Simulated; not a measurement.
# Si4Sn: a trial structure relaxed, part 2 of 2

The task: take a trial cell of Si4Sn to zero force and stress.

DFT PBE, scalar-relativistic, plane waves, PAW. Earlier steps stand in the parts before.

## (4) Final relaxation

The end of the coarse run is made exact in the group found at a tolerance of 0.06 Å and reduced to its primitive cell.

The input, input.yaml:

```yaml
crystal:
  lattice:
    - [0.0, 2.3101561337, 9.0035581696]
    - [2.0932517761, 0.0, 9.0035581696]
    - [2.0932517761, 2.3101561337, 0.0]
  atoms:
    - { symbol: Si, position: [0.8744672287, 0.8744672287, 0.1255327713] }
    - { symbol: Si, position: [0.2962769065, 0.2962769065, 0.7037230935] }
    - { symbol: Si, position: [0.7037230935, 0.7037230935, 0.2962769065] }
    - { symbol: Si, position: [0.1255327713, 0.1255327713, 0.8744672287] }
    - { symbol: Sn, position: [0.5, 0.5, 0.5] }
basis:
  ecutwfc: 420
kpoints:
  mp_grid: { grid: [12, 12, 12] }
hamiltonian:
  xc: pbe
scf:
  occupations: { method: gaussian, width: 0.1 }
output:
  forces: true
  stress: true
  eigenvalues: true
relax:
  adjacent_minimum: "off"
  f_tol: 0.01
  max_steps: 80
  cell: { stress_tol: 0.05 }
```

Command:

```
dft run input.yaml --threads 1 --pin off --max-ram 2560MiB --backend cpu --events-out ev --progress --plain --runs-dir out
```

Output:

```text
Warning: RAYON_NUM_THREADS=1 ignored (pool sized by the plan → 1); use --threads N
basis.fft_grid_basis auto: the FFT boxes are laid along the combinations [[1, -1, 0], [0, 1, 0], [0, 0, 1]] of the cell's own vectors, 3.117, 9.244 and 3.117 Å long. The dense box has 24×64×24 points. Along the cell's own vectors, as sized, it would have 64×64×24, 2.67 times as many. basis.fft_grid_basis: typed keeps the cell's own vectors: state it where this run's energies or levels are differenced outside the engine with another run's, or held beside a run that keeps those vectors.
Engine: dft, x86_64-unknown-linux-gnu
Pseudopotentials: kind: paw
Pseudopotential: Si, paw, valence charge 4, recommended cutoff 420 eV (normal), Si.paw
Pseudopotential: Sn, paw, valence charge 14, recommended cutoff 420 eV (normal), Sn.paw
Functional definition: PBE
  parameter kappa = 0.804
  parameter beta = 0.06672455060314922
  exchange = pbe_x(kappa = kappa, mu = beta*pi^2/3)
  correlation = pbe_c(beta = beta)
Crystal: 5 atoms, lattice volume = 87.078 Å³
Basis set: ecut = 420 eV, 1663 PW (Γ), FFT grids on a1−a2, a2, a3, exchange–correlation on 48×128×48 points (8 copies of the dense FFT grid, shifted against one another)
Bands: 20, of which v1, the nominal top of the filled ones, is band 15 counted from 1 (14 counted from 0)
Symmetry: 8 space group operations
Space group: Fmmm (ITA 69), of the structure as read, at distance tolerance 4.4e-5 Å
k-points: 280 of 1728
Non-local potential: Si, projectors of the file, l = 0: 2, l = 1: 2, l = 2: 2
Non-local potential: Sn, projectors of the file, l = 0: 2, l = 1: 2, l = 2: 2, l = 3: 2
PAW form: soft (Blöchl's): semilocal exchange-correlation on the pseudo side does not see the compensation charge
PAW one-centre angular grid: Si, 110 points (default); XC on 64 Gauss nodes
PAW one-centre angular grid: Sn, 590 points (default); XC on 64 Gauss nodes
Initial density: superposition of atomic densities (neutral atoms: chi_scale 0, normalization atom), corrected by the library's trained network
Initial wavefunctions: pseudopotential atomic-orbital guess
Functional: x = pbe(κ = 0.804, μ = 0.2195149727645171), c = pbe(β = 0.06672455060314922)
SCF iter   1: F=—  HF=-8564.987531 eV  |F-HF|=—  |Δ(HF+E_count)|=         —  Δρ=1.79e-3  dr2=2.11e-3  ethr=1.77e-3  ⟨swp⟩=6.2  Hψ=30936  notcnv=0
preconditioner: auto → Kerker (q_TF=auto, 2.284 Å⁻¹)  [metal: Δε(μ)=0.011 eV  Ē_g=12.952 eV  σ=0.100 eV  W_gap=0.06  n_scr=22 (ndim 8)  ℏωp=21.8 eV  f_vac=0.000  D(μ)=2.00/eV (n_scr^D=4)]
SCF iter   2: F=—  HF=-8564.987036 eV  |F-HF|=—  |Δ(HF+E_count)|=   4.96e-4  Δρ=9.87e-4  dr2=6.58e-4  ethr=7.05e-6  ⟨swp⟩=2.0  Hψ=11705  notcnv=0
SCF iter   3: F=—  HF=-8564.987175 eV  |F-HF|=—  |Δ(HF+E_count)|=   1.39e-4  Δρ=2.70e-4  dr2=5.69e-5  ethr=2.19e-6  ⟨swp⟩=2.5  Hψ=8247  notcnv=0
SCF iter   4: F=—  HF=-8564.987163 eV  |F-HF|=—  |Δ(HF+E_count)|=   1.24e-5  Δρ=4.85e-5  dr2=2.81e-6  ethr=1.90e-7  ⟨swp⟩=2.8  Hψ=9526  notcnv=0
SCF iter   5: F=—  HF=-8564.987162 eV  |F-HF|=—  |Δ(HF+E_count)|=   5.04e-7  Δρ=1.06e-5  dr2=1.10e-7  ethr=9.36e-9  ⟨swp⟩=2.2  Hψ=9445  notcnv=0
SCF iter   6: F=-8564.987162 eV  HF=-8564.987162 eV  |F-HF|=9.24e-9  |Δ(HF+E_count)|=   1.01e-8  Δρ=2.50e-6  dr2=1.23e-8  ethr=3.33e-10  ⟨swp⟩=6.4  Hψ=23279  notcnv=0
SCF 1 converged in 6 iterations: F = -8564.987162 eV  dr2 = 1.23e-8
relax step   1: F+E_penalty+E_count = -8564.98716212 eV  Δ(F+E_penalty+E_count) = +0.000e0 eV  max|allowed force component| = 1.900e-1 eV/Å  Δτ_max = 0.0000 Å  P = +0.828 GPa  Ω = 87.078 Å³  (6 SCF iters, dr2 threshold 1.00e-7 eV, accepted)
Crystal: 5 atoms, lattice volume = 88.229 Å³
Basis set: ecut = 420 eV, 1717 PW (Γ), FFT grids on a1−a2, a2, a3, exchange–correlation on 48×128×48 points (8 copies of the dense FFT grid, shifted against one another)
Initial density: handed on by an earlier stage of this run
Initial wavefunctions: those handed on with the density
iter 1 solved again at ethr=2.16e-4 eV; its pass at ethr=3.10e-3 eV (dr2=6.47e-2 eV) is discarded
SCF iter   1: F=—  HF=-8565.062720 eV  |F-HF|=—  |Δ(HF+E_count)|=         —  Δρ=3.30e-3  dr2=6.49e-2  ethr=2.16e-4  ⟨swp⟩=1.0  Hψ=36253  notcnv=0
preconditioner: auto → Kerker (q_TF=auto, 2.279 Å⁻¹)  [metal: Δε(μ)=0.005 eV  Ē_g=12.868 eV  σ=0.100 eV  W_gap=0.03  n_scr=22 (ndim 8)  ℏωp=21.7 eV  f_vac=0.000  D(μ)=2.38/eV (n_scr^D=14)]
SCF iter   2: F=—  HF=-8565.057946 eV  |F-HF|=—  |Δ(HF+E_count)|=   4.77e-3  Δρ=1.88e-3  dr2=1.92e-2  ethr=2.16e-4  ⟨swp⟩=1.0  Hψ=5600  notcnv=0
SCF iter   3: F=—  HF=-8565.056083 eV  |F-HF|=—  |Δ(HF+E_count)|=   1.86e-3  Δρ=2.88e-4  dr2=7.37e-5  ethr=6.40e-5  ⟨swp⟩=1.6  Hψ=6192  notcnv=0
SCF iter   4: F=—  HF=-8565.056094 eV  |F-HF|=—  |Δ(HF+E_count)|=   1.18e-5  Δρ=5.47e-5  dr2=2.64e-6  ethr=2.46e-7  ⟨swp⟩=2.1  Hψ=7968  notcnv=0
SCF iter   5: F=-8565.056094 eV  HF=-8565.056094 eV  |F-HF|=1.97e-7  |Δ(HF+E_count)|=   3.02e-7  Δρ=1.18e-5  dr2=2.52e-7  ethr=1.67e-9  ⟨swp⟩=7.5  Hψ=29965  notcnv=0
SCF 2 converged in 5 iterations: F = -8565.056094 eV  dr2 = 2.52e-7
relax step   2: F+E_penalty+E_count = -8565.05609399 eV  Δ(F+E_penalty+E_count) = -6.893e-2 eV  max|allowed force component| = 2.383e-1 eV/Å  Δτ_max = 0.0387 Å  P = -0.434 GPa  Ω = 88.229 Å³  energy of the carried Pulay correction = -2.300e-4 eV  (5 SCF iters, dr2 threshold 5.00e-7 eV, accepted)
Crystal: 5 atoms, lattice volume = 88.541 Å³
Basis set: ecut = 420 eV, 1741 PW (Γ), FFT grids on a1−a2, a2, a3, exchange–correlation on 48×128×48 points (8 copies of the dense FFT grid, shifted against one another)
iter 1 solved again at ethr=2.00e-4 eV; its pass at ethr=3.10e-3 eV (dr2=6.00e-2 eV) is discarded
SCF iter   1: F=—  HF=-8565.147262 eV  |F-HF|=—  |Δ(HF+E_count)|=         —  Δρ=3.24e-3  dr2=6.03e-2  ethr=2.00e-4  ⟨swp⟩=1.0  Hψ=36438  notcnv=0
preconditioner: auto → Kerker (q_TF=auto, 2.278 Å⁻¹)  [metal: Δε(μ)=0.004 eV  Ē_g=12.843 eV  σ=0.100 eV  W_gap=0.02  n_scr=22 (ndim 8)  ℏωp=21.6 eV  f_vac=0.000  D(μ)=2.15/eV (n_scr^D=12)]
SCF iter   2: F=—  HF=-8565.143068 eV  |F-HF|=—  |Δ(HF+E_count)|=   4.19e-3  Δρ=1.98e-3  dr2=2.13e-2  ethr=2.00e-4  ⟨swp⟩=1.0  Hψ=5600  notcnv=0
SCF iter   3: F=—  HF=-8565.140874 eV  |F-HF|=—  |Δ(HF+E_count)|=   2.19e-3  Δρ=2.57e-4  dr2=8.48e-5  ethr=7.11e-5  ⟨swp⟩=1.8  Hψ=6370  notcnv=0
SCF iter   4: F=—  HF=-8565.140889 eV  |F-HF|=—  |Δ(HF+E_count)|=   1.55e-5  Δρ=5.67e-5  dr2=3.03e-6  ethr=2.83e-7  ⟨swp⟩=2.1  Hψ=7986  notcnv=0
SCF iter   5: F=-8565.140889 eV  HF=-8565.140889 eV  |F-HF|=1.33e-7  |Δ(HF+E_count)|=   2.41e-7  Δρ=1.53e-5  dr2=2.84e-7  ethr=1.67e-9  ⟨swp⟩=7.6  Hψ=30140  notcnv=0
SCF 3 converged in 5 iterations: F = -8565.140889 eV  dr2 = 2.84e-7
relax step   3: F+E_penalty+E_count = -8565.14088881 eV  Δ(F+E_penalty+E_count) = -8.479e-2 eV  max|allowed force component| = 3.080e-1 eV/Å  Δτ_max = 0.0562 Å  P = -0.556 GPa  Ω = 88.541 Å³  energy of the carried Pulay correction = -2.918e-4 eV  (5 SCF iters, dr2 threshold 5.00e-7 eV, accepted)
[... from here on, the SCF cycles and remarks between the steps are left out ...]
relax step   4: F+E_penalty+E_count = -8565.22246633 eV  Δ(F+E_penalty+E_count) = -8.158e-2 eV  max|allowed force component| = 2.411e-1 eV/Å  Δτ_max = 0.0483 Å  P = -0.196 GPa  Ω = 88.406 Å³  energy of the carried Pulay correction = -2.650e-4 eV  (5 SCF iters, dr2 threshold 5.00e-7 eV, accepted)
relax step   5: F+E_penalty+E_count = -8565.39164113 eV  Δ(F+E_penalty+E_count) = -1.692e-1 eV  max|allowed force component| = 3.111e-1 eV/Å  Δτ_max = 0.0863 Å  P = +0.866 GPa  Ω = 88.180 Å³  energy of the carried Pulay correction = -2.202e-4 eV  (6 SCF iters, dr2 threshold 5.00e-7 eV, accepted)
relax step   6: F+E_penalty+E_count = -8565.46598668 eV  Δ(F+E_penalty+E_count) = -7.435e-2 eV  max|allowed force component| = 3.194e-1 eV/Å  Δτ_max = 0.1058 Å  P = +1.123 GPa  Ω = 89.441 Å³  energy of the carried Pulay correction = -4.689e-4 eV  (6 SCF iters, dr2 threshold 5.00e-7 eV, accepted)
relax step   7: F+E_penalty+E_count = -8565.49992566 eV  Δ(F+E_penalty+E_count) = -3.394e-2 eV  max|allowed force component| = 8.208e-2 eV/Å  Δτ_max = 0.0772 Å  P = -0.477 GPa  Ω = 91.564 Å³  energy of the carried Pulay correction = -8.794e-4 eV  (5 SCF iters, dr2 threshold 5.00e-7 eV, accepted)
relax step   8: F+E_penalty+E_count = -8565.50489757 eV  Δ(F+E_penalty+E_count) = -4.972e-3 eV  max|allowed force component| = 4.405e-2 eV/Å  Δτ_max = 0.0552 Å  P = +0.266 GPa  Ω = 90.963 Å³  energy of the carried Pulay correction = -7.642e-4 eV  (5 SCF iters, dr2 threshold 5.00e-7 eV, accepted)
relax step   9: F+E_penalty+E_count = -8565.50771789 eV  Δ(F+E_penalty+E_count) = -2.820e-3 eV  max|allowed force component| = 9.123e-3 eV/Å  Δτ_max = 0.0082 Å  P = +0.104 GPa  Ω = 91.275 Å³  energy of the carried Pulay correction = -8.241e-4 eV  (4 SCF iters, dr2 threshold 5.00e-7 eV, accepted)
relax step  10: F+E_penalty+E_count = -8565.50797135 eV  Δ(F+E_penalty+E_count) = -2.535e-4 eV  max|allowed force component| = 7.255e-3 eV/Å  Δτ_max = 0.0030 Å  P = -0.018 GPa  Ω = 91.371 Å³  energy of the carried Pulay correction = -8.425e-4 eV  (3 SCF iters, dr2 threshold 2.89e-7 eV, accepted)
relax step  11: F+E_penalty+E_count = -8565.50807200 eV  Δ(F+E_penalty+E_count) = -1.006e-4 eV  max|allowed force component| = 4.834e-3 eV/Å  Δτ_max = 0.0011 Å  P = +0.015 GPa  Ω = 91.330 Å³  energy of the carried Pulay correction = -8.346e-4 eV  (4 SCF iters, dr2 threshold 3.77e-8 eV, accepted)
relax step  12: F+E_penalty+E_count = -8565.50808079 eV  Δ(F+E_penalty+E_count) = -8.795e-6 eV  max|allowed force component| = 1.777e-4 eV/Å  Δτ_max = 0.0014 Å  P = -0.001 GPa  Ω = 91.349 Å³  energy of the carried Pulay correction = -8.383e-4 eV  (4 SCF iters, dr2 threshold 9.27e-9 eV, accepted)
relax step  13: F+E_penalty+E_count = -8565.51896986 eV  Δ(F+E_penalty+E_count) = -1.089e-2 eV  max|allowed force component| = 3.030e-3 eV/Å  Δτ_max = 0.0000 Å  P = +0.113 GPa  Ω = 91.349 Å³  stress off target by 2.92e-1 GPa  SCF on the basis re-selected at this cell (its energy is not comparable with the rows above)  (5 SCF iters)
relax step  14: F+E_penalty+E_count = -8565.51924117 eV  Δ(F+E_penalty+E_count) = -2.713e-4 eV  max|allowed force component| = 3.517e-3 eV/Å  Δτ_max = 0.0058 Å  P = +0.026 GPa  Ω = 91.562 Å³  energy of the carried Pulay correction = -3.506e-5 eV  (4 SCF iters, dr2 threshold 2.13e-7 eV, accepted)
relax step  15: F+E_penalty+E_count = -8565.51923993 eV  Δ(F+E_penalty+E_count) = +1.241e-6 eV  max|allowed force component| = 8.824e-4 eV/Å  Δτ_max = 0.0019 Å  P = +0.001 GPa  Ω = 91.623 Å³  energy of the carried Pulay correction = -4.621e-5 eV  (4 SCF iters, dr2 threshold 6.47e-9 eV, accepted)
iter 1 solved again at ethr=4.95e-7 eV; its pass at ethr=3.10e-3 eV (dr2=1.49e-4 eV) is discarded
SCF iter   1: F=—  HF=-8565.519307 eV  |F-HF|=—  |Δ(HF+E_count)|=         —  Δρ=4.86e-6  dr2=8.85e-9  ethr=4.95e-7  ⟨swp⟩=3.0  Hψ=44690  notcnv=0
eigensolver tolerance schedule: the retry pair's looser diagonalisation over-reported the residual by 16794.09 of it (diagonalisation noise at an unbounded share of the residual, at the tolerance the schedule requests for it); recorded, not acted on — ethr = c·dr2/N_el stays at c = 1.0e-1
SCF iter   2: F=—  HF=-8565.519287 eV  |F-HF|=—  |Δ(HF+E_count)|=   2.01e-5  Δρ=1.96e-6  dr2=3.68e-9  ethr=2.95e-11  ⟨swp⟩=3.9  Hψ=14263  notcnv=0
SCF iter   3: F=—  HF=-8565.519287 eV  |F-HF|=—  |Δ(HF+E_count)|=   2.07e-9  Δρ=1.13e-6  dr2=1.62e-9  ethr=1.23e-11  ⟨swp⟩=1.0  Hψ=5600  notcnv=0
SCF iter   4: F=-8565.519287 eV  HF=-8565.519287 eV  |F-HF|=4.18e-11  |Δ(HF+E_count)|=  5.86e-10  Δρ=2.49e-7  dr2=3.23e-11  ethr=1.00e-12  ⟨swp⟩=4.4  Hψ=26900  notcnv=0
SCF 16 converged in 4 iterations: F = -8565.519287 eV  dr2 = 3.23e-11
relax step  16: F+E_penalty+E_count = -8565.51928681 eV  Δ(F+E_penalty+E_count) = -4.688e-5 eV  max|allowed force component| = 8.811e-4 eV/Å  Δτ_max = 0.0000 Å  P = +0.001 GPa  Ω = 91.623 Å³  stress off target by 8.03e-3 GPa  SCF on the basis re-selected at this cell (its energy is not comparable with the rows above)  (4 SCF iters)
basis re-selected at this cell: Δ(F+E_penalty+E_count) = -4.688e-5 eV, ΔP = -0.000 GPa vs the last step (what re-selecting the basis moved, of the pressure what is left beyond the Pulay correction that the steps carried, after the strain that the cell walked since its last selection, with what the two solves' SCF thresholds leave and, on support functions, any second-order correction that the steps lacked; it is no measure of the basis error at this ecutwfc). This SCF's stress stands 8.03e-3 GPa from its target on what of the cell is left free (relax.cell.stress_tol is 5.00e-2 GPa) and its largest allowed force component is 8.81e-4 eV/Å (relax.f_tol is 1.00e-2 eV/Å): within both
SCF converged after 4 iterations
Free energy (F): -8565.519287 eV
Harris-Foulkes:  -8565.519287 eV  (|F-HF|=4.18e-11)
Internal energy: -8565.506040 eV  (E = F + TS)
E sigma→0 (E₀):  -8565.512663 eV
Entropy (-TS):   -0.013247 eV (-2.649 meV/atom)
Fermi energy:    9.481973 eV
--- Per-component energies (eV) ---
  E_band       = -32.622296
  E_kinetic    = 346.880456
  E_local      = -1184.149540  (includes V_loc(G=0)·N_el)
  E_nonlocal   = 69.888702
  E_hartree    = 690.420698
  E_xc         = -604.986682
  E_vxc        = -285.037374  (∫ρ·V_xc dr)
  E_paw        = -6184.099603  (= ΣΔE_a)
  E_vpaw       = -361.045962  (= ΣTr[D̂ρ^β])
  E_aug_tail   = 0.000028  (compensation charges beyond the density's cutoff)
  E_ewald      = -1699.460098
  E_smearing   = -0.013247  (= −TS)
  E_closure    = -0.000000  (closes the sum)
  Σ components = -8565.519287   (vs F -8565.519287, Δ=0.00e0)
--- Forces (eV/Å), atoms counted from 1 ---
  atom   1  Si     0.00000000     0.00000000    -0.00050809
  atom   2  Si     0.00000000     0.00000000    -0.00088114
  atom   3  Si     0.00000000     0.00000000     0.00088114
  atom   4  Si     0.00000000     0.00000000     0.00050809
  atom   5  Sn     0.00000000     0.00000000    -0.00000000
  max |Σ_I F_I| component: 1.08e-19 eV/Å
--- Stress (GPa, compression-positive) ---
        0.005236       0.000000       0.000000
        0.000000       0.004493       0.000000
        0.000000       0.000000      -0.008029
  P = ⅓ Tr σ = 0.0006 GPa (0.006 kbar)
--- Band table (eV; the first three rows and the last of 280) ---
  k-point 0: bands = ["-12.0903", "-12.0578", "-11.9834", "-11.9834", "-11.9598", "-3.6977", "-1.3162", "0.2711", "6.5105", "7.1232", "7.4098", "7.4098", "7.6231", "9.0092", "9.0093", "10.2451", "11.4674", "12.6736", "13.1070", "13.8315"]
  k-point 1: bands = ["-12.0850", "-12.0552", "-11.9862", "-11.9831", "-11.9620", "-3.6115", "-1.2484", "0.3814", "6.0097", "6.4020", "7.4193", "7.4857", "8.0280", "8.6058", "9.0930", "10.8983", "12.0002", "12.1211", "12.9404", "13.7136"]
  k-point 2: bands = ["-12.0747", "-12.0440", "-11.9940", "-11.9824", "-11.9682", "-3.3532", "-1.0418", "0.7064", "4.4954", "6.0996", "6.6679", "7.7138", "8.0402", "9.2562", "9.3432", "10.7194", "11.3609", "11.9295", "13.4719", "14.0093"]
  k-point 279: bands = ["-12.0903", "-12.0577", "-11.9834", "-11.9834", "-11.9598", "-3.5666", "-1.9963", "2.0745", "3.2450", "7.3229", "7.3230", "7.5592", "9.3088", "9.3089", "10.4434", "10.8745", "11.4087", "12.1385", "12.6378", "12.6379"]
--- Relaxed structure (14 steps of the walk, 14 accepted, 2 SCFs on fresh bases) ---
  F+E_penalty+E_count = -8565.51928681 eV   max|allowed force component| = 8.811e-4 eV/Å   (the final SCF, on the basis selected at the relaxed cell)
  cell:  # Å, volume = 91.6227 Å³
    - [0.0, 2.4364723286984686, 7.717066174181932]
    - [2.4364613695012287, 0.0, 7.717066174181932]
    - [2.4364613695012287, 2.4364723286984686, 0.0]
  atoms:
    - { symbol: Si, position: [0.8535622138194635, 0.8535622138194635, 0.1464377861805365] }
    - { symbol: Si, position: [0.31016220642695613, 0.31016220642695613, 0.6898377935730439] }
    - { symbol: Si, position: [0.6898377935730436, 0.6898377935730436, 0.31016220642695636] }
    - { symbol: Si, position: [0.14643778618053668, 0.14643778618053668, 0.8535622138194633] }
    - { symbol: Sn, position: [0.49999999999999994, 0.49999999999999994, 0.5] }
```

Run time: 8.8 min. Hardware: 1 thread of Intel Xeon Platinum 8259CL at 2.50GHz (Skylake/Cascade Lake), shared host; peak memory 0.75 GiB.

Step by step:

| step | energy from step 1 (eV/cell) | largest force component (eV/Å) | pressure (GPa) | volume (Å³) |
| --- | --- | --- | --- | --- |
| 1 | 0.0000 | 0.1900 | 0.83 | 87.08 |
| 2 | -0.0689 | 0.2383 | -0.43 | 88.23 |
| 3 | -0.1537 | 0.3080 | -0.56 | 88.54 |
| 4 | -0.2353 | 0.2411 | -0.20 | 88.41 |
| 5 | -0.4045 | 0.3111 | 0.87 | 88.18 |
| 6 | -0.4788 | 0.3194 | 1.12 | 89.44 |
| 7 | -0.5128 | 0.0821 | -0.48 | 91.56 |
| 8 | -0.5177 | 0.0441 | 0.27 | 90.96 |
| 9 | -0.5206 | 0.0091 | 0.10 | 91.27 |
| 10 | -0.5208 | 0.0073 | -0.02 | 91.37 |
| 11 | -0.5209 | 0.0048 | 0.01 | 91.33 |
| 12 | -0.5209 | 0.0002 | 0.00 | 91.35 |
| 13 | -0.5318 | 0.0030 | 0.11 | 91.35 |
| 14 | -0.5321 | 0.0035 | 0.03 | 91.56 |
| 15 | -0.5321 | 0.0009 | 0.00 | 91.62 |
| 16 | -0.5321 | 0.0009 | 0.00 | 91.62 |

Step 1 is the start. Steps 13, 16 each repeat the geometry before them on a plane-wave basis chosen anew, so the energy can jump there without any move.

Lengths and angles in the start's conventional setting:

|  | before | after | change |
| --- | --- | --- | --- |
| a (Å) | 4.187 | 4.873 | +16.4 % |
| b (Å) | 4.620 | 4.873 | +5.5 % |
| c (Å) | 18.007 | 15.434 | -14.3 % |
| volume (Å³/atom) | 17.42 | 18.32 | +5.2 % |
| shortest distance (Å) | 2.523 | 2.527 | +0.2 % |
| space group (0.01 Å) | Fmmm | I4/mmm | changed |

## (5) Summary of results

This closing draws on all 2 parts. Changes of volume or cell count from the first structure of part 1.

```
                              quantity                                                                       value
symmetry at the end (tolerance 0.05 Å)                                                space group I4/mmm (No. 139)
                     conventional cell  a = 3.446 Å, b = 3.446 Å, c = 15.434 Å, α = 90.00°, β = 90.00°, γ = 90.00°
                                volume                                                               18.32 Å³/atom
     energy over the elements, grey Sn                                                               +0.39 eV/atom
                       gap on the mesh                                                                none (metal)
```

**Reading.** The symmetry goes from space group Fmmm (No. 69) to space group I4/mmm (No. 139), and the volume per atom grows by 3.1 % from the first guess. The formation energy is positive, so the separate elements lie lower. No finished test with a distortion of lower symmetry is shown, so the end may be a saddle point.
